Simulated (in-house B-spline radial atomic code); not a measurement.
**Rf⁴⁵⁺: excited configurations in jj coupling**

How much energy does it take to promote electrons of Rf⁴⁵⁺ to other shells? Each configuration is solved by itself and compared with the reference.

Program: in-house B-spline radial atomic code version 1. Level of theory: Dirac-Hartree-Fock, average of configuration, Fermi nucleus, basis-set limit. These are calculated values, not measurements, unless marked.

**1. The system**

| Property | Result |
| --- | --- |
| element | rutherfordium (Z = 104) |
| charge | +45 |
| electrons | 59 |
| configuration | 1s2 2s2 2p6 3s2 3p6 3d10 4s2 4p6 4d10 4f-6 4f+7 |
| Hamiltonian | Dirac-Coulomb |
| nucleus | Fermi, rms radius 5.953 fm |

In configurations, a minus sign after the shell means j = l − 1/2 and a plus sign j = l + 1/2; the count of electrons follows.

The configuration is taken from the isoelectronic series, and need not be the lowest at this charge.

Settings of the run:

```ini
Z = 104
electrons = 59.0
configuration = 1s2 2s2 2p6 3s2 3p6 3d10 4s2 4p6 4d10 4f-6 4f+7
hamiltonian = dirac
method = hf
spin_polarised = False
nucleus = fermi
rms_radius = 5.953235317554127
mass_number = 267
atomic_mass = 267.121787
speed_of_light = 137.035999084
```

From the earlier run of the reference: total energy -37540.004440 hartree. Levels, eight at most:

| orbital | occupation | energy (eV) | <r> (bohr) |
| --- | --- | --- | --- |
| 3d5/2 | 6 | -6791.27 | 0.1206 |
| 4s1/2 | 2 | -3937.87 | 0.2577 |
| 4p1/2 | 2 | -3724.86 | 0.2537 |
| 4p3/2 | 4 | -3219.67 | 0.2893 |
| 4d3/2 | 4 | -2889.09 | 0.2802 |
| 4d5/2 | 6 | -2796.34 | 0.2902 |
| 4f5/2 | 6 | -2370.21 | 0.2674 |
| 4f7/2 | 7 | -2343.04 | 0.2720 |

**2. 1s2 2s2 2p6 3s2 3p6 3d10 4s2 4p6 4d-4 4d+5 4f-5 4f+8 5s1**

Changes to the settings of step 1:

```diff
@@ -2,3 +2,3 @@
 electrons = 59.0
-configuration = 1s2 2s2 2p6 3s2 3p6 3d10 4s2 4p6 4d10 4f-6 4f+7
+configuration = 1s2 2s2 2p6 3s2 3p6 3d10 4s2 4p6 4d-4 4d+5 4f-5 4f+8 5s1
 hamiltonian = dirac
```

From the run's result record (rounded, not every field):

```text
{
  "status": "converged",
  "iterations": 8,
  "energy [hartree]": {"total": -37510.0880717, "kinetic": 50028.480569, "nuclear": -96523.1380435, "coulomb": 9494.04141809, "exact_exchange": -509.472015354},
  "breit [hartree]": {"gaunt": 65.25399, "retardation": -6.690375, "frequency_dependence": -1.800475},
  "qed [hartree]": {"self_energy": 59.1513, "uehling": -18.21543, "wichmann_kroll": 1.094636},
  "recoil [hartree]": 0.04118998,
  "total_with_corrections [hartree]": -37411.2532311,
  "orbitals [hartree, bohr; first row names the columns]": [
    ["name", "occ", "eps", "<r>"],
    ["1s1/2", 2.0, -5876.1069, 0.011244],
    ["2s1/2", 2.0, -1213.7223, 0.046216],
    ["2p1/2", 2.0, -1177.467, 0.036662],
    ["2p3/2", 4.0, -912.61677, 0.048619],
    ["3s1/2", 2.0, -368.48336, 0.12097],
    ["3p1/2", 2.0, -351.77233, 0.11273],
    ["3p3/2", 4.0, -287.94094, 0.13377],
    ["3d3/2", 4.0, -262.50559, 0.11456],
    ["3d5/2", 6.0, -250.72348, 0.12071],
    ["4s1/2", 2.0, -145.4812, 0.25715],
    ["4p1/2", 2.0, -137.58945, 0.25322],
    ["4p3/2", 4.0, -118.91373, 0.28875],
    ["4d3/2", 4.0, -106.74382, 0.27947],
    ["4d5/2", 5.0, -103.54915, 0.2891],
    ["4f5/2", 5.0, -87.813192, 0.26626],
    ["4f7/2", 8.0, -86.805979, 0.27066],
    ["5s1/2", 1.0, -73.789815, 0.47495]
  ],
  "sum_r [bohr^k]": {"-1": 928.5315, "1": 11.27827, "2": 3.169489},
  "energy_minus_base [hartree]": 29.9163679,
  "energy_minus_base_with_corrections [hartree]": 29.95574
}
```

It took 1.2 s on 1 thread, shared host.

energy_minus_base is the energy less that of the reference run.

**3. 1s2 2s2 2p6 3s2 3p6 3d10 4s2 4p6 4d-3 4d+6 4f-5 4f+8 7s1**

Changes to the settings of step 2:

```diff
@@ -2,3 +2,3 @@
 electrons = 59.0
-configuration = 1s2 2s2 2p6 3s2 3p6 3d10 4s2 4p6 4d-4 4d+5 4f-5 4f+8 5s1
+configuration = 1s2 2s2 2p6 3s2 3p6 3d10 4s2 4p6 4d-3 4d+6 4f-5 4f+8 7s1
 hamiltonian = dirac
```

Main fields:

```text
{
  "status": "converged",
  "iterations": 8,
  "energy [hartree]": {"total": -37464.466287, "kinetic": 49957.3138184, "nuclear": -96336.120029, "coulomb": 9422.8406514, "exact_exchange": -508.500727808},
  "breit [hartree]": {"gaunt": 65.13857, "retardation": -6.68122, "frequency_dependence": -1.804602},
  "qed [hartree]": {"self_energy": 59.09037, "uehling": -18.19325, "wichmann_kroll": 1.093415},
  "recoil [hartree]": 0.04115274,
  "total_with_corrections [hartree]": -37365.7818563,
  "orbitals [hartree, bohr; first row names the columns]": [
    ["name", "occ", "eps", "<r>"],
    ["1s1/2", 2.0, -5877.688, 0.011244],
    ["2s1/2", 2.0, -1215.1376, 0.046214],
    ["2p1/2", 2.0, -1178.8697, 0.036657],
    ["2p3/2", 4.0, -914.08725, 0.048616],
    ["3s1/2", 2.0, -369.73719, 0.12096],
    ["3p1/2", 2.0, -353.03402, 0.11271],
    ["3p3/2", 4.0, -289.21397, 0.13375],
    ["3d3/2", 4.0, -263.69485, 0.11467],
    ["3d5/2", 6.0, -252.06467, 0.12053],
    ["4s1/2", 2.0, -146.54383, 0.257],
    ["4p1/2", 2.0, -138.43772, 0.25298],
    ["4p3/2", 4.0, -120.09557, 0.28822],
    ["4d3/2", 3.0, -107.79541, 0.27887],
    ["4d5/2", 6.0, -104.64087, 0.28865],
    ["4f5/2", 5.0, -88.769462, 0.26556],
    ["4f7/2", 8.0, -88.013671, 0.27006],
    ["7s1/2", 1.0, -31.287417, 1.1078]
  ],
  "sum_r [bohr^k]": {"-1": 926.7327, "1": 11.90434, "2": 4.279126},
  "energy_minus_base [hartree]": 75.5381526,
  "energy_minus_base_with_corrections [hartree]": 75.4271147
}
```

Run time: 1.2 s. Hardware: 1 thread, shared host.

**4. Configuration 1s2 2s2 2p6 3s2 3p6 3d10 4s2 4p6 4d10 4f-5 4f+7 8g-1**

Changes to the settings of step 3:

```diff
@@ -2,3 +2,3 @@
 electrons = 59.0
-configuration = 1s2 2s2 2p6 3s2 3p6 3d10 4s2 4p6 4d-3 4d+6 4f-5 4f+8 7s1
+configuration = 1s2 2s2 2p6 3s2 3p6 3d10 4s2 4p6 4d10 4f-5 4f+7 8g-1
 hamiltonian = dirac
```

Main fields:

```text
{
  "status": "converged",
  "iterations": 8,
  "energy [hartree]": {"total": -37470.2343121, "kinetic": 49964.8737739, "nuclear": -96329.6017073, "coulomb": 9403.76693079, "exact_exchange": -509.273309519},
  "breit [hartree]": {"gaunt": 65.23612, "retardation": -6.691746, "frequency_dependence": -1.804239},
  "qed [hartree]": {"self_energy": 59.06144, "uehling": -18.18393, "wichmann_kroll": 1.092898},
  "recoil [hartree]": 0.04114244,
  "total_with_corrections [hartree]": -37371.4826275,
  "orbitals [hartree, bohr; first row names the columns]": [
    ["name", "occ", "eps", "<r>"],
    ["1s1/2", 2.0, -5877.6589, 0.011244],
    ["2s1/2", 2.0, -1215.205, 0.04622],
    ["2p1/2", 2.0, -1178.9464, 0.036663],
    ["2p3/2", 4.0, -914.15332, 0.048624],
    ["3s1/2", 2.0, -370.12532, 0.12099],
    ["3p1/2", 2.0, -353.4437, 0.11274],
    ["3p3/2", 4.0, -289.5924, 0.13376],
    ["3d3/2", 4.0, -264.17039, 0.11458],
    ["3d5/2", 6.0, -252.37603, 0.12054],
    ["4s1/2", 2.0, -146.98736, 0.25695],
    ["4p1/2", 2.0, -139.11251, 0.25291],
    ["4p3/2", 4.0, -120.46131, 0.28813],
    ["4d3/2", 4.0, -108.21789, 0.27884],
    ["4d5/2", 6.0, -104.91361, 0.28861],
    ["4f5/2", 5.0, -89.353746, 0.26533],
    ["4f7/2", 7.0, -88.388087, 0.26981],
    ["8g7/2", 1.0, -17.17782, 1.7829]
  ],
  "sum_r [bohr^k]": {"-1": 926.6698, "1": 12.58427, "2": 6.522316},
  "energy_minus_base [hartree]": 69.7701276,
  "energy_minus_base_with_corrections [hartree]": 69.7263435
}
```

It took 1.4 s on 1 thread, shared host.

**5. 1s2 2s2 2p6 3s2 3p6 3d10 4s2 4p6 4d10 4f-6 4f+6 7d-1**

Changes to the settings of step 4:

```diff
@@ -2,3 +2,3 @@
 electrons = 59.0
-configuration = 1s2 2s2 2p6 3s2 3p6 3d10 4s2 4p6 4d10 4f-5 4f+7 8g-1
+configuration = 1s2 2s2 2p6 3s2 3p6 3d10 4s2 4p6 4d10 4f-6 4f+6 7d-1
 hamiltonian = dirac
```

Main fields:

```text
{
  "status": "converged",
  "iterations": 9,
  "energy [hartree]": {"total": -37480.7651879, "kinetic": 49978.0305751, "nuclear": -96371.41447, "coulomb": 9422.52775737, "exact_exchange": -509.909050456},
  "breit [hartree]": {"gaunt": 65.27872, "retardation": -6.694156, "frequency_dependence": -1.803553},
  "qed [hartree]": {"self_energy": 59.05734, "uehling": -18.1836, "wichmann_kroll": 1.092879},
  "recoil [hartree]": 0.04114691,
  "total_with_corrections [hartree]": -37381.9764133,
  "orbitals [hartree, bohr; first row names the columns]": [
    ["name", "occ", "eps", "<r>"],
    ["1s1/2", 2.0, -5877.2529, 0.011244],
    ["2s1/2", 2.0, -1214.8098, 0.04622],
    ["2p1/2", 2.0, -1178.5531, 0.036664],
    ["2p3/2", 4.0, -913.75547, 0.048625],
    ["3s1/2", 2.0, -369.78494, 0.121],
    ["3p1/2", 2.0, -353.15385, 0.11277],
    ["3p3/2", 4.0, -289.22335, 0.13377],
    ["3d3/2", 4.0, -263.94225, 0.11464],
    ["3d5/2", 6.0, -251.95293, 0.12052],
    ["4s1/2", 2.0, -146.714, 0.257],
    ["4p1/2", 2.0, -138.93074, 0.25293],
    ["4p3/2", 4.0, -120.15823, 0.28822],
    ["4d3/2", 4.0, -108.11055, 0.27876],
    ["4d5/2", 6.0, -104.5465, 0.2888],
    ["4f5/2", 6.0, -89.136614, 0.26539],
    ["4f7/2", 6.0, -88.075416, 0.26998],
    ["7d3/2", 1.0, -26.719673, 1.2335]
  ],
  "sum_r [bohr^k]": {"-1": 927.0718, "1": 12.03331, "2": 4.620736},
  "energy_minus_base [hartree]": 59.2392517,
  "energy_minus_base_with_corrections [hartree]": 59.2325578
}
```

Wall time 1.3 s (1 thread, shared host).

**6. Configuration 1s2 2s2 2p6 3s2 3p6 3d10 4s2 4p6 4d10 4f-6 4f+6 8f+1**

Changes to the settings of step 5:

```diff
@@ -2,3 +2,3 @@
 electrons = 59.0
-configuration = 1s2 2s2 2p6 3s2 3p6 3d10 4s2 4p6 4d10 4f-6 4f+6 7d-1
+configuration = 1s2 2s2 2p6 3s2 3p6 3d10 4s2 4p6 4d10 4f-6 4f+6 8f+1
 hamiltonian = dirac
```

Main fields:

```text
{
  "status": "converged",
  "iterations": 9,
  "energy [hartree]": {"total": -37472.338335, "kinetic": 49968.6470712, "nuclear": -96337.9778148, "coulomb": 9406.83454087, "exact_exchange": -509.842132236},
  "breit [hartree]": {"gaunt": 65.26367, "retardation": -6.692343, "frequency_dependence": -1.803691},
  "qed [hartree]": {"self_energy": 59.05781, "uehling": -18.18376, "wichmann_kroll": 1.092888},
  "recoil [hartree]": 0.0411354,
  "total_with_corrections [hartree]": -37373.5626191,
  "orbitals [hartree, bohr; first row names the columns]": [
    ["name", "occ", "eps", "<r>"],
    ["1s1/2", 2.0, -5877.5761, 0.011244],
    ["2s1/2", 2.0, -1215.118, 0.04622],
    ["2p1/2", 2.0, -1178.8618, 0.036663],
    ["2p3/2", 4.0, -914.06444, 0.048624],
    ["3s1/2", 2.0, -370.05841, 0.121],
    ["3p1/2", 2.0, -353.42742, 0.11276],
    ["3p3/2", 4.0, -289.49602, 0.13376],
    ["3d3/2", 4.0, -264.21097, 0.11464],
    ["3d5/2", 6.0, -252.2317, 0.12052],
    ["4s1/2", 2.0, -146.96896, 0.25698],
    ["4p1/2", 2.0, -139.18293, 0.25292],
    ["4p3/2", 4.0, -120.41158, 0.28819],
    ["4d3/2", 4.0, -108.35683, 0.27875],
    ["4d5/2", 6.0, -104.80095, 0.28876],
    ["4f5/2", 6.0, -89.387102, 0.26535],
    ["4f7/2", 6.0, -88.331402, 0.26992],
    ["8f7/2", 1.0, -18.292417, 1.7574]
  ],
  "sum_r [bohr^k]": {"-1": 926.7503, "1": 12.55606, "2": 6.393602},
  "energy_minus_base [hartree]": 67.6661047,
  "energy_minus_base_with_corrections [hartree]": 67.6463519
}
```

It took 1.4 s on 1 thread, shared host.

**7. Run with 1s2 2s2 2p6 3s2 3p6 3d10 4s2 4p6 4d10 4f-5 4f+8**

Changes to the settings of step 6:

```diff
@@ -2,3 +2,3 @@
 electrons = 59.0
-configuration = 1s2 2s2 2p6 3s2 3p6 3d10 4s2 4p6 4d10 4f-6 4f+6 8f+1
+configuration = 1s2 2s2 2p6 3s2 3p6 3d10 4s2 4p6 4d10 4f-5 4f+8
 hamiltonian = dirac
```

Main fields:

```text
{
  "status": "converged",
  "iterations": 8,
  "energy [hartree]": {"total": -37539.0756649, "kinetic": 50030.1757875, "nuclear": -96604.9902538, "coulomb": 9551.10503674, "exact_exchange": -515.366235329},
  "breit [hartree]": {"gaunt": 65.27019, "retardation": -6.697153, "frequency_dependence": -1.803275},
  "qed [hartree]": {"self_energy": 59.05454, "uehling": -18.1822, "wichmann_kroll": 1.092794},
  "recoil [hartree]": 0.0411306,
  "total_with_corrections [hartree]": -37440.2996333,
  "orbitals [hartree, bohr; first row names the columns]": [
    ["name", "occ", "eps", "<r>"],
    ["1s1/2", 2.0, -5874.9868, 0.011244],
    ["2s1/2", 2.0, -1212.4733, 0.046219],
    ["2p1/2", 2.0, -1176.2288, 0.036662],
    ["2p3/2", 4.0, -911.41801, 0.048623],
    ["3s1/2", 2.0, -367.39305, 0.12102],
    ["3p1/2", 2.0, -350.68559, 0.11276],
    ["3p3/2", 4.0, -286.913, 0.13384],
    ["3d3/2", 4.0, -261.40762, 0.11462],
    ["3d5/2", 6.0, -249.70119, 0.12063],
    ["4s1/2", 2.0, -144.73361, 0.25766],
    ["4p1/2", 2.0, -136.81448, 0.2537],
    ["4p3/2", 4.0, -118.37377, 0.28927],
    ["4d3/2", 4.0, -106.03085, 0.28028],
    ["4d5/2", 6.0, -102.87975, 0.29008],
    ["4f5/2", 5.0, -87.063912, 0.2674],
    ["4f7/2", 8.0, -86.165925, 0.27191]
  ],
  "sum_r [bohr^k]": {"-1": 929.3177, "1": 11.12165, "2": 3.031957},
  "energy_minus_base [hartree]": 0.928774773,
  "energy_minus_base_with_corrections [hartree]": 0.90933776
}
```

It took 1 s on 1 thread, shared host.

**8. All configurations in order**

| net move | configuration | energy above the reference (eV) | with Breit, QED, recoil (eV) | largest <r> (bohr) |
| --- | --- | --- | --- | --- |
| 4f5/2 → 4f7/2 | 1s2 2s2 2p6 3s2 3p6 3d10 4s2 4p6 4d10 4f-5 4f+8 | 25.273 | 24.744 | 0.290 |
| 4d5/2, 4f5/2 → 4f7/2, 5s | 1s2 2s2 2p6 3s2 3p6 3d10 4s2 4p6 4d-4 4d+5 4f-5 4f+8 5s1 | 814.07 | 815.14 | 0.475 |
| 4f7/2 → 7d3/2 | 1s2 2s2 2p6 3s2 3p6 3d10 4s2 4p6 4d10 4f-6 4f+6 7d-1 | 1611.98 | 1611.80 | 1.23 |
| 4f7/2 → 8f7/2 | 1s2 2s2 2p6 3s2 3p6 3d10 4s2 4p6 4d10 4f-6 4f+6 8f+1 | 1841.29 | 1840.75 | 1.76 |
| 4f5/2 → 8g7/2 | 1s2 2s2 2p6 3s2 3p6 3d10 4s2 4p6 4d10 4f-5 4f+7 8g-1 | 1898.54 | 1897.35 | 1.78 |
| 4d3/2, 4f5/2 → 4f7/2, 7s | 1s2 2s2 2p6 3s2 3p6 3d10 4s2 4p6 4d-3 4d+6 4f-5 4f+8 7s1 | 2055.50 | 2052.48 | 1.11 |

What this shows: The energies run from 25.273 eV (4f5/2 → 4f7/2) to 2055.50 eV (4d3/2, 4f5/2 → 4f7/2, 7s). Two partly filled shells share a symmetry and can mix in the average, which may lower the energy, for: 4f7/2 → 8f7/2. These are averages over configurations, without correlation, not spectroscopic levels.
